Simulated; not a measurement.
# RbN: a trial structure relaxed

Aim: relax a trial structure of RbN and see where it ends.

Computed with an electronic-structure code (DFT PBE, scalar-relativistic, plane waves, PAW, unless a step's input says otherwise).

### Step 1. Starting point

The structure is trigonal, space group R-3m (No. 166). Conventional cell: a = 7.626 Å, b = 7.626 Å, c = 10.137 Å, α = 90.00°, β = 90.00°, γ = 120.00°. Rb (site symmetry 2/m) is surrounded by 4 N at 2.77 Å. N (site symmetry 2/m) has 4 Rb at 2.77 Å in its first shell of neighbours.

Coordinates:

```
Rb N
1.0
     3.81285    2.20135    3.37906
    -3.81285    2.20135    3.37906
     0.00000   -4.40270    3.37906
Rb N
3 3
Direct
  0.00000 0.00000 0.50000
  0.50000 0.00000 0.00000
  0.00000 0.50000 0.00000
  0.50000 0.50000 0.00000
  0.00000 0.50000 0.50000
  0.50000 0.00000 0.50000
```

A structure generator made this guess: random cell by space group and Wyckoff sites (R-3m, No. 166). Its size is a rough estimate.

### Step 2. The guess as it stands, on a coarse mesh

input.yaml

```yaml
crystal:
  lattice:
    - [3.81284827, 2.20134898, 3.37905771]
    - [-3.81284827, 2.20134898, 3.37905771]
    - [0.0, -4.40269795, 3.37905771]
  atoms:
    - { symbol: Rb, position: [0.0, 0.0, 0.5] }
    - { symbol: Rb, position: [0.5, 0.0, 0.0] }
    - { symbol: Rb, position: [0.0, 0.5, 0.0] }
    - { symbol: "N", position: [0.5, 0.5, 0.0] }
    - { symbol: "N", position: [0.0, 0.5, 0.5] }
    - { symbol: "N", position: [0.5, 0.0, 0.5] }
basis:
  ecutwfc: 420
kpoints:
  mp_grid: { grid: [3, 3, 3] }
hamiltonian:
  xc: pbe
scf:
  occupations: { method: gaussian, width: 0.1 }
  lower_state_search: "off"
output:
  forces: true
  stress: true
  eigenvalues: true
```

On the command line:

```console
$ dft run input.yaml --threads 1 --pin off --max-ram 2560MiB --backend cpu --events-out ev --progress --plain --runs-dir out
```

The program printed, cut to the lines that bear on the results:

```text
Warning: RAYON_NUM_THREADS=1 ignored (pool sized by the plan → 1); use --threads N
[...]
Pseudopotentials: kind: paw
Pseudopotential: Rb, paw, valence charge 9, recommended cutoff 420 eV (normal), Rb.paw
Pseudopotential: N, paw, valence charge 5, recommended cutoff 420 eV (normal), N.paw
Functional definition: PBE
[...]
Crystal: 6 atoms, lattice volume = 170.171 Å³
Basis set: ecut = 420 eV, 3347 PW (Γ), exchange–correlation on 80×80×80 points (8 copies of the dense FFT grid, shifted against one another)
Bands: 27, of which v1, the nominal top of the filled ones, is band 21 counted from 1 (20 counted from 0)
Symmetry: 12 space group operations
Space group: R-3m (ITA 166), of the structure as read, at distance tolerance 5.5e-5 Å
[...]
SCF converged after 7 iterations
Free energy (F): -10941.445909 eV
[...]
E sigma→0 (E₀):  -10941.435468 eV
Entropy (-TS):   -0.020883 eV (-3.480 meV/atom)
Fermi energy:    3.071559 eV
[...]
--- Forces (eV/Å), atoms counted from 1 ---
  atom   1  Rb     0.00000000    -0.00000000     0.00000000
  atom   2  Rb     0.00000000     0.00000000     0.00000000
  atom   3  Rb    -0.00000000     0.00000000    -0.00000000
  atom   4  N      0.00000000     0.00000000     0.00000000
  atom   5  N     -0.00000000    -0.00000000     0.00000000
  atom   6  N      0.00000000    -0.00000000     0.00000000
[...]
--- Stress (GPa, compression-positive) ---
       -0.043303       0.000000      -0.000000
       -0.000000      -0.043303       0.000000
       -0.000000       0.000000       0.510177
  P = ⅓ Tr σ = 0.1412 GPa (1.412 kbar)
--- Band table (eV; the first three rows and the last of 6) ---
[... band rows left out ...]
[...]
```

Run time: 3.3 s. Hardware: 1 thread of Intel Xeon at 2.70GHz, shared host; peak memory 0.37 GiB.

From the probe: pressure 0.1 GPa, largest force 0.00 eV/Å, gap on this mesh none (metal). A guess like this is first relaxed loosely on the coarse mesh.

### Step 3. Spin check on a coarse mesh

Edit input.yaml of step 2 so:

```diff
@@ -9,5 +9,5 @@
     - { symbol: Rb, position: [0.0, 0.5, 0.0] }
-    - { symbol: "N", position: [0.5, 0.5, 0.0] }
-    - { symbol: "N", position: [0.0, 0.5, 0.5] }
-    - { symbol: "N", position: [0.5, 0.0, 0.5] }
+    - { symbol: "N", position: [0.5, 0.5, 0.0], spin: 1.0 }
+    - { symbol: "N", position: [0.0, 0.5, 0.5], spin: 1.0 }
+    - { symbol: "N", position: [0.5, 0.0, 0.5], spin: 1.0 }
 basis:
@@ -25 +25,4 @@
   eigenvalues: true
+  populations: true
+magnetization:
+  spin_polarized: true
```

On the command line:

```console
$ dft run input.yaml --threads 1 --pin off --max-ram 2560MiB --backend cpu --events-out ev --progress --plain --runs-dir out
```

The program printed, cut to the lines that bear on the results:

```text
[...]
SCF converged after 16 iterations
Magnetization: 6.0000 μB (24.0000 up, 18.0000 down)
Absolute magnetization: 6.1317 μB (∫|ρ↑−ρ↓|, with the PAW one-centre terms)
Spin contamination: 0.0737 ħ² per cell (⟨S²⟩ above its minimum at these occupations)
[...]
       -0.000000       0.000000       3.842445
  P = ⅓ Tr σ = 3.5896 GPa (35.896 kbar)
--- Band table (eV; the first three rows and the last of 12) ---
[...]
--- Löwdin populations: 6 sites ---
  site symbol       q [e]    m [muB]
     0     Rb      8.1970    -0.0242
     1     Rb      8.1970    -0.0242
     2     Rb      8.1970    -0.0242
     3      N      5.7073     2.0359
     4      N      5.7073     2.0359
     5      N      5.7073     2.0359
  spilling = 0.006832 (of n_electrons = 42.000000)
```

Run time: 8.2 s. Hardware: 1 thread of Intel Xeon at 2.70GHz, shared host; peak memory 0.42 GiB.

By site:

```
atom  moment in the atom's sphere (μB)  Löwdin electrons
 Rb1                              0.04              8.20
 Rb2                              0.04              8.20
 Rb3                              0.04              8.20
  N4                              1.79              5.71
  N5                              1.79              5.71
  N6                              1.79              5.71
```

The Löwdin counts miss 0.29 of the 42 electrons, which the atomic orbitals do not span, so they are no charges.

The same cell is solved with trial moments on N. The largest site moment that stays is 1.79 μB and the cell's total 6.00 μB. The workflow keeps spin only above 0.25 μB on a site, so spin is kept from here on.

### Step 4. Coarse relaxation

Edit input.yaml of step 3 so:

```diff
@@ -28 +28,6 @@
   spin_polarized: true
+relax:
+  adjacent_minimum: "off"
+  f_tol: 0.04
+  max_steps: 70
+  cell: { stress_tol: 0.4 }
```

On the command line:

```console
$ dft run input.yaml --threads 1 --pin off --max-ram 2560MiB --backend cpu --events-out ev --progress --plain --runs-dir out
```

The program printed:

```text
Warning: RAYON_NUM_THREADS=1 ignored (pool sized by the plan → 1); use --threads N
Engine: dft, x86_64-unknown-linux-gnu
[... 4 set-up lines as earlier in the session ...]
  parameter kappa = 0.804
  parameter beta = 0.06672455060314922
  exchange = pbe_x(kappa = kappa, mu = beta*pi^2/3)
  correlation = pbe_c(beta = beta)
Crystal: 6 atoms, lattice volume = 170.171 Å³
Basis set: ecut = 420 eV, 3347 PW (Γ), exchange–correlation on 80×80×80 points (8 copies of the dense FFT grid, shifted against one another)
Bands: 29, of which v1, the nominal top of the filled ones, is band 21 counted from 1 (20 counted from 0)
[... 2 set-up lines as earlier in the session ...]
Magnetic group: BNS 166.97 (UNI 1327), of the structure as read, at distance tolerance 5.5e-5 Å
k-points: 6 of 27
Non-local potential: Rb, projectors of the file, l = 0: 3, l = 1: 2, l = 2: 2
Non-local potential: N, projectors of the file, l = 0: 2, l = 1: 2, l = 2: 1
PAW form: soft (Blöchl's): semilocal exchange-correlation on the pseudo side does not see the compensation charge
PAW one-centre angular grid: Rb, 110 points (default); XC on 64 Gauss nodes
PAW one-centre angular grid: N, 110 points (default); XC on 64 Gauss nodes
Initial density: superposition of atomic densities (chi_scale 0.1, normalization cell, long waves kept (reshape's long-wave potential 0.03 eV rms))
Starting moments: Σ|m| = 3 μB on 3 of 6 sites
Initial wavefunctions: pseudopotential atomic-orbital guess
Functional: x = pbe(κ = 0.804, μ = 0.2195149727645171), c = pbe(β = 0.06672455060314922)
SCF iter   1: F=—  HF=-10943.362950 eV  |F-HF|=—  |Δ(HF+E_count)|=         —  Δρ=3.96e-2 (↑1.76e-2 ↓3.96e-2)  dr2=3.66e0  dr2_m=7.47e-1  M=5.366 μB ∫|m|=5.443 μB  β_m=1.00  ethr=3.10e-3  ⟨swp⟩=9.6  Hψ=1881  notcnv=0
preconditioner: auto → Kerker (q_TF=auto, 2.161 Å⁻¹)  [metal: Δε(μ)=0.016 eV  Ē_g=10.728 eV  σ=0.100 eV  W_gap=0.09  n_scr=26 (ndim 8)  ℏωp=17.1 eV  f_vac=0.006  D(μ)=11.58/eV (n_scr^D=122)]
spin=Collinear: Kerker preconditioning applied to the charge; magnetization (m = ρ↑ − ρ↓) channel mixes plain (no charge-response kernel on spin).
SCF iter   2: F=—  HF=-10943.527519 eV  |F-HF|=—  |Δ(HF+E_count)|=   1.65e-1  Δρ=1.90e-2 (↑1.01e-2 ↓1.90e-2)  dr2=1.31e0  dr2_m=1.79e-1  M=6.003 μB ∫|m|=6.161 μB  β_m=1.00  ethr=3.10e-3  ⟨swp⟩=2.3  Hψ=600  notcnv=0  defer=23
SCF iter   3: F=—  HF=-10943.372943 eV  |F-HF|=—  |Δ(HF+E_count)|=   1.55e-1  Δρ=6.19e-3 (↑6.19e-3 ↓5.75e-3)  dr2=4.28e-1  dr2_m=1.26e-2  M=6.000 μB ∫|m|=6.163 μB  β_m=1.00  ethr=3.10e-3  ⟨swp⟩=2.4  Hψ=505  notcnv=0  defer=23
SCF iter   4: F=—  HF=-10943.362046 eV  |F-HF|=—  |Δ(HF+E_count)|=   1.09e-2  Δρ=5.05e-3 (↑5.05e-3 ↓3.43e-3)  dr2=1.34e-1  dr2_m=3.08e-3  M=6.000 μB ∫|m|=6.140 μB  β_m=1.00  ethr=1.02e-3  ⟨swp⟩=2.8  Hψ=689  notcnv=0  defer=23
SCF iter   5: F=—  HF=-10943.416285 eV  |F-HF|=—  |Δ(HF+E_count)|=   5.42e-2  Δρ=2.06e-3 (↑2.06e-3 ↓1.98e-3)  dr2=4.14e-2  dr2_m=2.71e-4  M=6.000 μB ∫|m|=6.149 μB  β_m=1.00  ethr=3.19e-4  ⟨swp⟩=2.0  Hψ=469  notcnv=0  defer=23
SCF iter   6: F=—  HF=-10943.464216 eV  |F-HF|=—  |Δ(HF+E_count)|=   4.79e-2  Δρ=1.46e-3 (↑1.46e-3 ↓1.05e-3)  dr2=8.91e-3  dr2_m=1.72e-4  M=6.000 μB ∫|m|=6.133 μB  β_m=0.30  ethr=9.87e-5  ⟨swp⟩=2.2  Hψ=557  notcnv=0  defer=23
SCF iter   7: F=—  HF=-10943.483702 eV  |F-HF|=—  |Δ(HF+E_count)|=   1.95e-2  Δρ=7.17e-4 (↑7.17e-4 ↓6.28e-4)  dr2=3.10e-3  dr2_m=4.86e-5  M=6.000 μB ∫|m|=6.129 μB  β_m=1.00  ethr=2.12e-5  ⟨swp⟩=2.0  Hψ=498  notcnv=0  defer=23
SCF iter   8: F=—  HF=-10943.497126 eV  |F-HF|=—  |Δ(HF+E_count)|=   1.34e-2  Δρ=2.41e-4 (↑2.21e-4 ↓2.41e-4)  dr2=4.35e-4  dr2_m=1.98e-5  M=6.000 μB ∫|m|=6.129 μB  β_m=1.00  ethr=7.38e-6  ⟨swp⟩=2.0  Hψ=594  notcnv=0  defer=23
SCF iter   9: F=—  HF=-10943.501603 eV  |F-HF|=—  |Δ(HF+E_count)|=   4.48e-3  Δρ=2.45e-4 (↑1.65e-4 ↓2.45e-4)  dr2=2.19e-4  dr2_m=1.13e-5  M=6.000 μB ∫|m|=6.129 μB  β_m=0.30  ethr=1.04e-6  ⟨swp⟩=2.0  Hψ=551  notcnv=0  defer=23
Mixer restart at iter 9: flushing history
spin-set hold released at iteration 9 (site moments contracting): the magnetisation degrees of freedom join the quasi-Newton model from the next iteration; the mixer history was flushed
SCF iter  10: F=—  HF=-10943.503736 eV  |F-HF|=—  |Δ(HF+E_count)|=   2.13e-3  Δρ=2.13e-4 (↑1.38e-4 ↓2.13e-4)  dr2=1.81e-4  dr2_m=1.08e-5  M=6.000 μB ∫|m|=6.130 μB  β_m=0.65  ethr=5.21e-7  ⟨swp⟩=2.0  Hψ=429  notcnv=0  defer=23
SCF iter  11: F=—  HF=-10943.506153 eV  |F-HF|=—  |Δ(HF+E_count)|=   2.42e-3  Δρ=1.11e-4 (↑4.93e-5 ↓1.11e-4)  dr2=8.25e-5  dr2_m=5.13e-6  M=6.000 μB ∫|m|=6.133 μB  β_m=0.82  ethr=4.32e-7  ⟨swp⟩=2.2  Hψ=548  notcnv=0  defer=23
SCF iter  12: F=—  HF=-10943.506047 eV  |F-HF|=—  |Δ(HF+E_count)|=   1.06e-4  Δρ=6.80e-5 (↑3.56e-5 ↓6.80e-5)  dr2=3.83e-5  dr2_m=1.75e-6  M=6.000 μB ∫|m|=6.133 μB  β_m=0.91  ethr=1.97e-7  ⟨swp⟩=2.1  Hψ=546  notcnv=0  defer=23
SCF iter  13: F=—  HF=-10943.506075 eV  |F-HF|=—  |Δ(HF+E_count)|=   2.87e-5  Δρ=2.92e-5 (↑2.92e-5 ↓1.54e-5)  dr2=4.57e-6  dr2_m=2.99e-7  M=6.000 μB ∫|m|=6.134 μB  β_m=0.96  ethr=9.12e-8  ⟨swp⟩=2.2  Hψ=546  notcnv=0  defer=23
SCF iter  14: F=—  HF=-10943.506076 eV  |F-HF|=—  |Δ(HF+E_count)|=   8.85e-7  Δρ=1.50e-5 (↑8.68e-6 ↓1.50e-5)  dr2=1.27e-6  dr2_m=5.32e-8  M=6.000 μB ∫|m|=6.134 μB  β_m=0.98  ethr=1.09e-8  ⟨swp⟩=2.0  Hψ=525  notcnv=0  defer=23
SCF iter  15: F=—  HF=-10943.506078 eV  |F-HF|=—  |Δ(HF+E_count)|=   1.41e-6  Δρ=7.41e-6 (↑3.31e-6 ↓7.41e-6)  dr2=1.95e-7  dr2_m=2.09e-8  M=6.000 μB ∫|m|=6.134 μB  β_m=0.99  ethr=3.02e-9  ⟨swp⟩=2.2  Hψ=546  notcnv=0  defer=23
SCF iter  16: F=-10943.506078 eV  HF=-10943.506078 eV  |F-HF|=3.09e-8  |Δ(HF+E_count)|=   1.52e-7  Δρ=4.17e-6 (↑1.43e-6 ↓4.17e-6)  dr2=5.25e-8  dr2_m=8.01e-9  M=6.000 μB ∫|m|=6.134 μB  ethr=2.38e-10  ⟨swp⟩=11.0  Hψ=1609  notcnv=0
SCF 1 converged in 16 iterations: F = -10943.506078 eV  dr2 = 5.25e-8
relax step   1: F+E_penalty+E_count = -10943.50607780 eV  Δ(F+E_penalty+E_count) = +0.000e0 eV  max|allowed force component| = 8.415e-30 eV/Å  Δτ_max = 0.0000 Å  P = +3.590 GPa  Ω = 170.171 Å³  (16 SCF iters, dr2 threshold 1.00e-7 eV, accepted)
[... 18 lines left out ...]
relax step   2: F+E_penalty+E_count = -10943.77467266 eV  Δ(F+E_penalty+E_count) = -2.686e-1 eV  max|allowed force component| = 3.375e-29 eV/Å  Δτ_max = 0.0000 Å  P = +0.499 GPa  Ω = 194.816 Å³  energy of the carried Pulay correction = -2.235e-2 eV  (8 SCF iters, dr2 threshold 6.00e-7 eV, accepted)
[... 14 lines left out ...]
relax step   3: F+E_penalty+E_count = -10943.77987225 eV  Δ(F+E_penalty+E_count) = -5.200e-3 eV  max|allowed force component| = 6.689e-30 eV/Å  Δτ_max = 0.0000 Å  P = +0.105 GPa  Ω = 199.556 Å³  energy of the carried Pulay correction = -2.632e-2 eV  (7 SCF iters, dr2 threshold 6.00e-7 eV, accepted)
[... 12 lines left out ...]
relax step   4: F+E_penalty+E_count = -10943.83706621 eV  Δ(F+E_penalty+E_count) = -5.719e-2 eV  max|allowed force component| = 8.546e-30 eV/Å  Δτ_max = 0.0000 Å  P = +0.481 GPa  Ω = 199.556 Å³  stress off target by 5.17e-1 GPa  SCF on the basis re-selected at this cell (its energy is not comparable with the rows above)  (7 SCF iters)
[... 15 lines left out ...]
relax step   5: F+E_penalty+E_count = -10943.84493335 eV  Δ(F+E_penalty+E_count) = -7.867e-3 eV  max|allowed force component| = 8.373e-30 eV/Å  Δτ_max = 0.0000 Å  P = +0.135 GPa  Ω = 206.243 Å³  energy of the carried Pulay correction = -6.380e-3 eV  (8 SCF iters, dr2 threshold 6.00e-7 eV, accepted)
[... 11 lines left out ...]
relax step   6: F+E_penalty+E_count = -10943.85258432 eV  Δ(F+E_penalty+E_count) = -7.651e-3 eV  max|allowed force component| = 6.585e-30 eV/Å  Δτ_max = 0.0000 Å  P = +0.151 GPa  Ω = 206.243 Å³  stress off target by 1.76e-1 GPa  SCF on the basis re-selected at this cell (its energy is not comparable with the rows above)  (8 SCF iters)
basis re-selected at this cell: Δ(F+E_penalty+E_count) = -7.651e-3 eV, ΔP = +0.015 GPa vs the last step (what re-selecting the basis moved, of the pressure what is left beyond the Pulay correction that the steps carried, after the strain that the cell walked since its last selection, with what the two solves' SCF thresholds leave and, on support functions, any second-order correction that the steps lacked; it is no measure of the basis error at this ecutwfc). This SCF's stress stands 1.76e-1 GPa from its target on what of the cell is left free (relax.cell.stress_tol is 4.00e-1 GPa) and its largest allowed force component is 6.59e-30 eV/Å (relax.f_tol is 4.00e-2 eV/Å): within both
SCF converged after 8 iterations
Magnetization: 6.0011 μB (24.0006 up, 17.9994 down)
Absolute magnetization: 6.2243 μB (∫|ρ↑−ρ↓|, with the PAW one-centre terms)
Spin contamination: 0.1014 ħ² per cell (⟨S²⟩ above its minimum at these occupations)
Per-site moments (μB) at R_I (Å): [(0.020348996275321583, 1.2192713347738373), (0.020348996275320417, 1.2192713347738373), (0.020348996275320927, 1.2192713347738373), (1.847899694704196, 1.2192713347738373), (1.8478996947041944, 1.2192713347738373), (1.8478996947041961, 1.2192713347738373)]
Free energy (F): -10943.852584 eV
Harris-Foulkes:  -10943.852584 eV  (|F-HF|=3.98e-9)
Internal energy: -10943.813905 eV  (E = F + TS)
E sigma→0 (E₀):  -10943.833245 eV
Entropy (-TS):   -0.038679 eV (-6.447 meV/atom)
Fermi energy:    2.825309 eV
--- Per-component energies (eV) ---
  E_band       = -340.118961
  E_kinetic    = 946.091318
  E_local      = -2599.084248  (includes V_loc(G=0)·N_el)
  E_nonlocal   = 662.634660
  E_hartree    = 722.932107
  E_xc         = -565.117792
  E_vxc        = -629.976650  (∫ρ·V_xc dr)
  E_paw        = -8233.258262  (= ΣΔE_a)
  E_vpaw       = -165.647631  (= ΣTr[D̂ρ^β])
  E_aug_tail   = 0.000250  (compensation charges beyond the density's cutoff)
  E_ewald      = -1878.011937
  E_smearing   = -0.038679  (= −TS)
  E_closure    = 0.000000  (closes the sum)
  Σ components = -10943.852584   (vs F -10943.852584, Δ=0.00e0)
--- Forces (eV/Å), atoms counted from 1 ---
  atom   1  Rb     0.00000000     0.00000000     0.00000000
  atom   2  Rb    -0.00000000    -0.00000000    -0.00000000
  atom   3  Rb     0.00000000     0.00000000     0.00000000
  atom   4  N     -0.00000000     0.00000000     0.00000000
  atom   5  N      0.00000000     0.00000000     0.00000000
  atom   6  N      0.00000000    -0.00000000     0.00000000
  max |Σ_I F_I| component: 9.99e-30 eV/Å
--- Stress (GPa, compression-positive) ---
        0.176173       0.000000       0.000000
        0.000000       0.176173      -0.000000
        0.000000      -0.000000       0.100283
  P = ⅓ Tr σ = 0.1509 GPa (1.509 kbar)
--- Band table (eV; the first three rows and the last of 12) ---
  k-point 0 ↑: bands = ["-24.4672", "-24.4133", "-24.4133", "-10.5497", "-10.4679", "-10.4679", "-8.9618", "-8.8829", "-8.8829", "-8.4766", "-8.4766", "-8.4373", "-8.4302", "-8.4141", "-8.4141", "0.5950", "0.6743", "0.6743", "1.1910", "1.1910", "1.1990", "1.2409", "1.2410", "1.2410", "2.9784", "6.5140", "6.6474", "6.6474", "6.8387"]
[... 3 lines left out ...]
--- Relaxed structure (4 steps of the walk, 4 accepted, 2 SCFs on fresh bases) ---
  F+E_penalty+E_count = -10943.85258432 eV   max|allowed force component| = 6.585e-30 eV/Å   (the final SCF, on the basis selected at the relaxed cell)
  cell:  # Å, volume = 206.2426 Å³
    - [4.108292843785506, 2.3719239810092505, 3.527483653436155]
    - [-4.108292843785506, 2.3719239810092505, 3.527483653436155]
    - [3.561427079826097e-34, -4.7438479567988745, 3.527483656945896]
  atoms:
    - { symbol: Rb, position: [0.0, 0.0, 0.5] }
    - { symbol: Rb, position: [0.5, 0.0, 2.7755575615628914e-17] }
    - { symbol: Rb, position: [0.0, 0.5, 2.7755575615628914e-17] }
    - { symbol: N, position: [0.5, 0.5, 5.551115123125783e-17] }
    - { symbol: N, position: [0.0, 0.5, 0.5] }
    - { symbol: N, position: [0.5, 0.0, 0.5] }
--- Löwdin populations: 6 sites ---
  site symbol       q [e]    m [muB]
     0     Rb      8.2421    -0.0607
     1     Rb      8.2421    -0.0607
     2     Rb      8.2421    -0.0607
     3      N      5.6729     2.0744
     4      N      5.6729     2.0744
     5      N      5.6729     2.0744
  spilling = 0.006074 (of n_electrons = 42.000000)
```

Run time: 35 s. Hardware: 1 thread of Intel Xeon at 2.70GHz, shared host; peak memory 0.45 GiB.

Relaxation path:

```
step  E - E(step 1) (eV/cell)  largest force component (eV/Å)  pressure (GPa)  volume (Å³)
   1                   0.0000                          0.0000            3.59       170.17
   2                  -0.2686                          0.0000            0.50       194.82
   3                  -0.2738                          0.0000            0.10       199.56
   4                  -0.3310                          0.0000            0.48       199.56
   5                  -0.3389                          0.0000            0.14       206.24
   6                  -0.3465                          0.0000            0.15       206.24
```

Step 1 is the start. Steps 4, 6 each repeat the geometry before them on a plane-wave basis chosen anew, so the energy can jump there without any move.

Lengths and angles in the start's conventional setting:

|  | before | after | change |
| --- | --- | --- | --- |
| a (Å) | 7.626 | 8.217 | +7.7 % |
| b (Å) | 7.626 | 8.217 | +7.7 % |
| c (Å) | 10.137 | 10.582 | +4.4 % |
| volume (Å³/atom) | 28.36 | 34.37 | +21.2 % |
| shortest distance (Å) | 2.775 | 2.956 | +6.5 % |
| space group (0.01 Å) | R-3m | R-3m | same |

Forces and stress were held to the start's 12 operations: a distortion of lower symmetry was not tested.

By site:

```
atom  moment in the atom's sphere (μB)  Löwdin electrons
 Rb1                              0.02              8.24
 Rb2                              0.02              8.24
 Rb3                              0.02              8.24
  N4                              1.85              5.67
  N5                              1.85              5.67
  N6                              1.85              5.67
```

The Löwdin counts miss 0.25 of the 42 electrons, which the atomic orbitals do not span, so they are no charges.

(Continued in part 2 of 3.)
